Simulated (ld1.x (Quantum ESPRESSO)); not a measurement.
# Pseudopotential generation for platinum: ultrasoft, LDA (PZ)

Aim: build the potential from the settings below, then test how well it stands in for the atom: other configurations, scattering, ghost states and the plane-wave cutoff that it needs.

Method: ld1.x (Quantum ESPRESSO) 7.5, LDA (PZ), scalar-relativistic.

## Step 1: The atom and the settings

The settings as typed:

| Item | Value |
| --- | --- |
| element | platinum (Pt, Z = 78) |
| type | ultrasoft |
| frozen core | [Xe] 4f14 |
| valence charge | 10 |
| reference configuration | 5d9.5 6s0.5 6p0 |
| partial waves | 6s (bound): rcut 2.00, rcutus 2.30 bohr; 6s channel at 0.05 Ry: rcut 2.00, rcutus 2.30 bohr; 6p (bound, empty): rcut 2.50, rcutus 3.25 bohr; 6p channel at 1.6 Ry: rcut 2.50, rcutus 3.25 bohr; 5d (bound): rcut 1.30, rcutus 1.65 bohr; 5d channel at -0.1 Ry: rcut 1.30, rcutus 1.65 bohr |
| local potential | all-electron potential smoothed inside 1.60 bohr (lloc = -1) |
| core correction | not asked for |
| augmentation charge | PSQ, inside the norm-conserving radii |

The nodes and maxima of the atom's own shells, from an earlier all-electron run, set the scale for the radii.

All-electron outer shells of the reference configuration (LDA (PZ), scalar-relativistic, ld1.x):

```tsv
shell	level (eV)	outermost node (bohr)	outermost maximum (bohr)
4f	-69.24	–	0.38
5p	-55.12	0.53	0.98
6s	-5.58	1.14	2.41
5d	-5.52	0.57	1.28
6p	-0.80	1.37	3.69
```

## Step 2: Generating the potential

File Pt.in:

```
 &input
   title='Pt', zed=78., rel=1, dft='PZ', iswitch=3,
   config='[Xe] 4f14 5d9.5 6s0.5 6p0',
   nld=3, rlderiv=3.55, eminld=-2.0, emaxld=5.0, deld=0.02
 /
 &inputp
   pseudotype=3, tm=.true., lloc=-1, rcloc=1.60,
   nlcc=.false.,
   which_augfun='PSQ', rmatch_augfun_nc=.true.,
   file_pseudopw='Pt.UPF', file_wfcaegen='ae.wfc', file_wfcncgen='nc.wfc', file_beta='beta', file_chi='chi', file_wfcusgen='us.wfc'
 /
6
6S  1  0   0.50   0.00  2.00  2.30  0.0
6S  1  0   0.00   0.05  2.00  2.30  0.0
6P  2  1   0.00   0.00  2.50  3.25  0.0
6P  2  1   0.00   1.60  2.50  3.25  0.0
5D  3  2   9.50   0.00  1.30  1.65  0.0
5D  3  2   0.00  -0.10  1.30  1.65  0.0
 &test
   configts(1)='5d9.5 6s0.5 6p0'
 /
```

Launch:

```bash
$ ld1.x < Pt.in > Pt.out
```

Output in Pt.out (without the banner and most projector matrices):

```text
     Program LD1 v.7.5
     --------------------------- All-electron run ----------------------------

     Pt
     scalar relativistic calculation

     atomic number is 78.00
     dft =PZ   lsd =0 sic =0 latt =0  beta=0.20 tr2=1.0E-14
     Exchange-correlation= PZ
                           (   1   1   0   0   0   0   0)
     mesh =1277 r(mesh) =  98.81913 a.u. xmin = -7.00 dx = 0.01250
     1 Ry =  13.60569312 eV, c = 137.03599908

     n l     nl                  e(Ry)          e(Ha)          e(eV)
     1 0     1S 1( 2.00)     -5760.4144     -2880.2072    -78374.4309
     2 0     2S 1( 2.00)     -1011.9672      -505.9836    -13768.5156
     2 1     2P 1( 6.00)      -877.2639      -438.6319    -11935.7833
     3 0     3S 1( 2.00)      -237.6072      -118.8036     -3232.8104
     3 1     3P 1( 6.00)      -198.3898       -99.1949     -2699.2313
     4 0     4S 1( 2.00)       -50.9375       -25.4687      -693.0397
     4 1     4P 1( 6.00)       -38.0735       -19.0367      -518.0157
     3 2     3D 1(10.00)      -155.8134       -77.9067     -2119.9488
     5 0     5S 1( 2.00)        -7.4214        -3.7107      -100.9730
     5 1     5P 1( 6.00)        -4.0513        -2.0257       -55.1210
     4 2     4D 1(10.00)       -22.4553       -11.2276      -305.5194
     4 3     4F 1(14.00)        -5.0894        -2.5447       -69.2454
     5 2     5D 1( 9.50)        -0.4057        -0.2029        -5.5200
     6 0     6S 1( 0.50)        -0.4104        -0.2052        -5.5843
     6 1     6P 1( 0.00)        -0.0587        -0.0294        -0.7991

     final scf error:  5.3E-15 reached in  39 iterations

     Etot =  -36806.492742 Ry,  -18403.246371 Ha, -500777.845177 eV

     Ekin =   41049.432561 Ry,   20524.716280 Ha,  558505.982296 eV
     Encl =  -91498.402123 Ry,  -45749.201061 Ha,-1244899.180525 eV
     Eh   =   14330.474090 Ry,    7165.237045 Ha,  194976.032779 eV
     Exc  =    -687.997270 Ry,    -343.998635 Ha,   -9360.679726 eV

     normalization and overlap integrals

     s(1S/1S) =  1.000000  <r> =   0.0172  <r2> =    0.0004  r(max) =   0.0106
     s(2S/2S) =  1.000000  <r> =   0.0724  <r2> =    0.0062  r(max) =   0.0612
     s(2P/2P) =  1.000000  <r> =   0.0652  <r2> =    0.0052  r(max) =   0.0507
     s(3S/3S) =  1.000000  <r> =   0.1872  <r2> =    0.0401  r(max) =   0.1726
     s(3P/3P) =  1.000000  <r> =   0.1883  <r2> =    0.0411  r(max) =   0.1726
     s(4S/4S) =  1.000000  <r> =   0.4153  <r2> =    0.1947  r(max) =   0.3890
     s(4P/4P) =  1.000000  <r> =   0.4422  <r2> =    0.2223  r(max) =   0.4089
     s(3D/3D) =  1.000000  <r> =   0.1705  <r2> =    0.0340  r(max) =   0.1396
     s(5S/5S) =  1.000000  <r> =   0.9518  <r2> =    1.0175  r(max) =   0.8657
     s(5P/5P) =  1.000000  <r> =   1.1054  <r2> =    1.3855  r(max) =   0.9810
     s(4D/4D) =  1.000000  <r> =   0.4685  <r2> =    0.2538  r(max) =   0.4193
     s(4F/4F) =  1.000000  <r> =   0.5162  <r2> =    0.3249  r(max) =   0.3842
     s(5D/5D) =  1.000000  <r> =   1.7354  <r2> =    3.6968  r(max) =   1.2754
     s(6S/6S) =  1.000000  <r> =   2.9521  <r2> =   10.0475  r(max) =   2.4128
     s(6P/6P) =  1.000000  <r> =   4.9827  <r2> =   30.1435  r(max) =   3.6906

     ------------------------ End of All-electron run ------------------------

     --------------------- Generating US pseudopotential ---------------------

      Generating local potential from pseudized AE potential:
      Matching radius rcloc =   1.6000

      Local pseudo, rcloc= 1.597 Estimated cut-off energy=    10.00 Ry
      Wfc-us  6S rcutus= 2.324  Estimated cut-off energy=     8.12 Ry
      Wfc-us  6S rcutus= 2.324  Estimated cut-off energy=     8.76 Ry
      Wfc-us  6P rcutus= 3.216  Estimated cut-off energy=     7.09 Ry
      Wfc-us  6P rcutus= 3.216  Estimated cut-off energy=    11.79 Ry
      Wfc-us  5D rcutus= 1.638  Estimated cut-off energy=    42.52 Ry
      Wfc-us  5D rcutus= 1.638  Estimated cut-off energy=    43.37 Ry

     Q pseudized with Bessel functions
     Expected ecutrho=     222.8316 due to l1=  2   l2=  2

     ------------------- End of pseudopotential generation -------------------

     [... the all-electron block is printed once more ...]


     Computing logarithmic derivative in   3.53269
     Computing logarithmic derivative in   3.53269
     Computing the partial wave expansion
     R is outside the sphere for l=    0 j= 0.00
     R is outside the sphere for l=    0 j= 0.00
     R is outside the sphere for l=    1 j= 0.00
     R is outside the sphere for l=    1 j= 0.00
     R is outside the sphere for l=    2 j= 0.00
     R is outside the sphere for l=    2 j= 0.00

     ---------------------- Testing the pseudopotential ----------------------

     Pt
     scalar relativistic calculation

     atomic number is 78.00   valence charge is 10.00
     dft =PZ   lsd =0 sic =0 latt =0  beta=0.20 tr2=1.0E-14
     mesh =1277 r(mesh) =  98.81913 xmin = -7.00 dx = 0.01250

     n l     nl             e AE (Ry)        e PS (Ry)    De AE-PS (Ry)
     3 2     5D   1( 9.50)       -0.40571       -0.40571        0.00000
     1 0     6S   1( 0.50)       -0.41044       -0.41044        0.00000
     2 1     6P   1( 0.00)       -0.05873       -0.05873        0.00000

     eps = 4.2E-16  iter =  4

     Etot =  -36806.492742 Ry,  -18403.246371 Ha, -500777.845177 eV
     Etotps =   -52.466431 Ry,     -26.233216 Ha,    -713.842163 eV

     Ekin =      41.880604 Ry,      20.940302 Ha,     569.814650 eV
     Encl =    -137.351908 Ry,     -68.675954 Ha,   -1868.767914 eV
     Ehrt =      51.077469 Ry,      25.538734 Ha,     694.944364 eV
     Ecxc =      -8.666209 Ry,      -4.333104 Ha,    -117.909779 eV
     Epseu=       0.593613 Ry,       0.296807 Ha,       8.076516 eV

     ---------------------- End of pseudopotential test ----------------------
```

Wall time 1.4 s (1 thread, shared host). (Generation and the later configuration tests together.)

All-electron and pseudo partial waves u(r) = r·R(r), from the program's wave files:

| r (bohr) | 6p AE | 6p PS | 6s AE | 6s PS |
| --- | --- | --- | --- | --- |
| 0.163 | -0.0595 | 0.0034 | -0.1110 | 0.0387 |
| 0.325 | 0.1018 | 0.0132 | 0.1905 | 0.0788 |
| 0.488 | 0.0236 | 0.0293 | -0.0238 | 0.1224 |
| 0.650 | -0.1073 | 0.0507 | -0.2559 | 0.1697 |
| 0.813 | -0.1689 | 0.0769 | -0.2895 | 0.2217 |
| 0.975 | -0.1587 | 0.1067 | -0.1777 | 0.2776 |
| 1.138 | -0.1046 | 0.1393 | -0.0056 | 0.3368 |
| 1.300 | -0.0313 | 0.1733 | 0.1693 | 0.3969 |
| 1.463 | 0.0469 | 0.2080 | 0.3223 | 0.4563 |
| 1.625 | 0.1209 | 0.2422 | 0.4425 | 0.5118 |
| 1.788 | 0.1881 | 0.2754 | 0.5317 | 0.5612 |
| 1.950 | 0.2463 | 0.3067 | 0.5921 | 0.6015 |
| 2.113 | 0.2963 | 0.3359 | 0.6293 | 0.6309 |
| 2.275 | 0.3379 | 0.3624 | 0.6476 | 0.6476 |
| 2.438 | 0.3725 | 0.3863 | 0.6513 | 0.6513 |
| 2.600 | 0.4004 | 0.4072 | 0.6438 | 0.6438 |
| 2.763 | 0.4226 | 0.4253 | 0.6278 | 0.6278 |
| 2.925 | 0.4397 | 0.4404 | 0.6060 | 0.6060 |
| 3.088 | 0.4524 | 0.4525 | 0.5798 | 0.5798 |
| 3.250 | 0.4613 | 0.4613 | 0.5510 | 0.5510 |
| 3.413 | 0.4669 | 0.4669 | 0.5204 | 0.5204 |
| 3.575 | 0.4696 | 0.4696 | 0.4893 | 0.4893 |
| 3.738 | 0.4698 | 0.4698 | 0.4579 | 0.4579 |
| 3.900 | 0.4678 | 0.4678 | 0.4271 | 0.4271 |
| 4.063 | 0.4641 | 0.4641 | 0.3969 | 0.3969 |
| 4.225 | 0.4587 | 0.4587 | 0.3679 | 0.3679 |

## Step 3: Testing the new file in other configurations

File Pt.test.in:

```
 &input
   title='Pt', zed=78., rel=1, dft='PZ', iswitch=2,
   config='[Xe] 4f14 5d9.5 6s0.5 6p0'
 /
 &test
   file_pseudo='Pt.UPF', nconf=10,
   configts(1)='5d9.5 6s0.5 6p0',
   configts(2)='5d9 6s1 6p0',
   configts(3)='5d9 6s0 6p0',
   configts(4)='5d8 6s0 6p0',
   configts(5)='5d10 6s0 6p0',
   configts(6)='5d6 6s0 6p0',
   configts(7)='5d8 6s1 6p0',
   configts(8)='5d8 6s2 6p0',
   configts(9)='5d9.5 6s0.5 6p0', lsdts(9)=1,
   configts(10)='5d9 6s1 6p0', lsdts(10)=1
 /
```

Launch:

```bash
$ ld1.x < Pt.test.in > Pt.test.out
```

Pt.test.out, the pseudopotential blocks, cut to the lines that bear on the results:

```text
     ---------------------- Testing the pseudopotential ----------------------

     Pt
     scalar relativistic calculation

     atomic number is 78.00   valence charge is 10.00
     dft =PZ   lsd =0 sic =0 latt =0  beta=0.20 tr2=1.0E-14
     mesh =1277 r(mesh) =  98.81913 xmin = -7.00 dx = 0.01250

     n l     nl             e AE (Ry)        e PS (Ry)    De AE-PS (Ry)
     3 2     5D   1( 9.50)       -0.40571       -0.40571        0.00000
     1 0     6S   1( 0.50)       -0.41044       -0.41044        0.00000
     2 1     6P   1( 0.00)       -0.05873       -0.05873        0.00000

     eps = 4.2E-16  iter =  4

     Etot =  -36806.492742 Ry,  -18403.246371 Ha, -500777.845178 eV
     Etotps =   -52.466431 Ry,     -26.233216 Ha,    -713.842163 eV

     Ekin =      41.880604 Ry,      20.940302 Ha,     569.814650 eV
     Encl =    -137.351908 Ry,     -68.675954 Ha,   -1868.767914 eV
     Ehrt =      51.077469 Ry,      25.538734 Ha,     694.944364 eV
     Ecxc =      -8.666209 Ry,      -4.333104 Ha,    -117.909779 eV
     Epseu=       0.593613 Ry,       0.296807 Ha,       8.076516 eV

     ---------------------- End of pseudopotential test ----------------------

     ---------------------- Testing the pseudopotential ----------------------

     Pt
     [...]
     n l     nl             e AE (Ry)        e PS (Ry)    De AE-PS (Ry)
     3 2     5D   1( 9.00)       -0.46871       -0.46888        0.00016
     1 0     6S   1( 1.00)       -0.43875       -0.43967        0.00092
     2 1     6P   1( 0.00)       -0.07068       -0.07061       -0.00007

     eps = 6.1E-15  iter =  6

     Etot =  -36806.486437 Ry,  -18403.243218 Ha, -500777.759391 eV
     Etotps =   -52.460447 Ry,     -26.230224 Ha,    -713.760743 eV
     dEtot_ae =       0.006305 Ry
     dEtot_ps =       0.005984 Ry,   Delta E=       0.000321 Ry

     [...]
     ---------------------- End of pseudopotential test ----------------------
```

8 tests gave no usable energy difference (5d9 6s0 6p0; 5d8 6s0 6p0; 5d10 6s0 6p0; 5d6 6s0 6p0; others); the test run stopped with "negative rho".

Excitation and ionisation energies from 5d9.5 6s0.5 6p0, with the error of the potential.

```csv
valence configuration,charge,ΔE all-electron (eV),error AE − PS (meV)
5d9 6s1 6p0,0,0.086,+4.4
```

## Step 4: Does it scatter like the atom?

Taken from the files of the generation run. The phase is arctan(r·u′/u) with u = r·R, unwrapped, with energies in Ry. A pole is an energy at which the radial function vanishes at the test radius. The pseudo phase is shifted by a multiple of π to meet the all-electron one at the reference energy. Levels narrower than the energy grid can be missing from the poles. Where the grid stepped over a known ghost or core level, its pole and its step of π were put in at the level's energy. Left out: d, where the overlap operator is not positive , so their phases aren't trusted. The last column is the largest difference on the grid between −1 and +1 Ry.

```tsv
channel	radius (bohr)	reference (Ry)	poles AE	poles PS	window around the reference with phases within 0.05 rad (Ry)	largest difference near zero (rad)
s	3.53	-0.41	0.13, 4.44	0.13, 4.31	the whole range	0.000
p	3.53	-0.06	1.09	-1.30, 1.09	above -1.3	0.001
```

Phases (rad) along the scan:

| E (Ry) | p AE | p PS | s AE | s PS |
| --- | --- | --- | --- | --- |
| -2.00 | 1.354 | 4.495 | 1.334 | 1.334 |
| -1.52 | 1.315 | 4.455 | 1.274 | 1.274 |
| -1.04 | 1.246 | 1.247 | 1.119 | 1.119 |
| -0.56 | 1.076 | 1.076 | -0.104 | -0.104 |
| -0.08 | 0.203 | 0.203 | -1.465 | -1.465 |
| 0.40 | -1.249 | -1.249 | -1.654 | -1.654 |
| 0.88 | -1.516 | -1.516 | -1.773 | -1.773 |
| 1.36 | -1.626 | -1.626 | -1.954 | -1.955 |
| 1.84 | -1.716 | -1.716 | -2.596 | -2.611 |
| 2.32 | -1.843 | -1.844 | -4.094 | -4.110 |
| 2.80 | -2.199 | -2.205 | -4.469 | -4.476 |
| 3.28 | -3.757 | -3.794 | -4.591 | -4.597 |
| 3.76 | -4.403 | -4.418 | -4.655 | -4.661 |
| 4.24 | -4.559 | -4.570 | -4.697 | -4.706 |
| 4.72 | -4.630 | -4.642 | -4.732 | -4.746 |

## Step 5: Cutoff and ghost test in a Bessel basis

A separate test, outside the generator: the pseudo-atom's Hamiltonian at the reference potential is diagonalised in spherical Bessel functions j_l(qr) that vanish at 20 bohr, with q² up to the cutoff.

No cutoffs are read. The overlap operator is not positive in d (lowest eigenvalue -11.062), so the test is not defined there. Ghost test: ghost states, bound below the all-electron valence or empty levels of the same l: s at -112.8 eV, p at -17.7 eV (d not tested).

## Step 6: Results

```
                                                quantity                                         value
                                                 cutoffs                                not determined
                                            bound ghosts               s at -112.81 eV, p at -17.72 eV
                            largest test error (AE − PS)  +4.4 meV, for 5d9 6s1 6p0 (8 tests unsolved)
largest phase difference near zero energy, channels read                                     0.001 rad
         lowest eigenvalue of the overlap (Bessel basis)                                   -11.062 (d)
               density cutoff estimated by the generator                                        223 Ry
```

**Reading.** It has a bound ghost (s, p), a state that the atom doesn't have, and that rules the file out. The overlap operator is not positive definite in d, so a plane-wave run would break down once the basis is large enough. By total energies transferability is very good where solved: the largest error is 4.4 meV on 0.1 eV, for 5d9 6s1 6p0. Atomic tests can pass in spite of a ghost, since they solve only for the levels asked. The test run broke off, so later configurations gave nothing; the verdict rests on few tests. No cutoffs are read. Near zero energy the phases of the channels with partial waves that could be evaluated agree within 0.001 rad. The pseudo curves have a pole with no partner nearby in the atom's: p at -1.30 Ry.
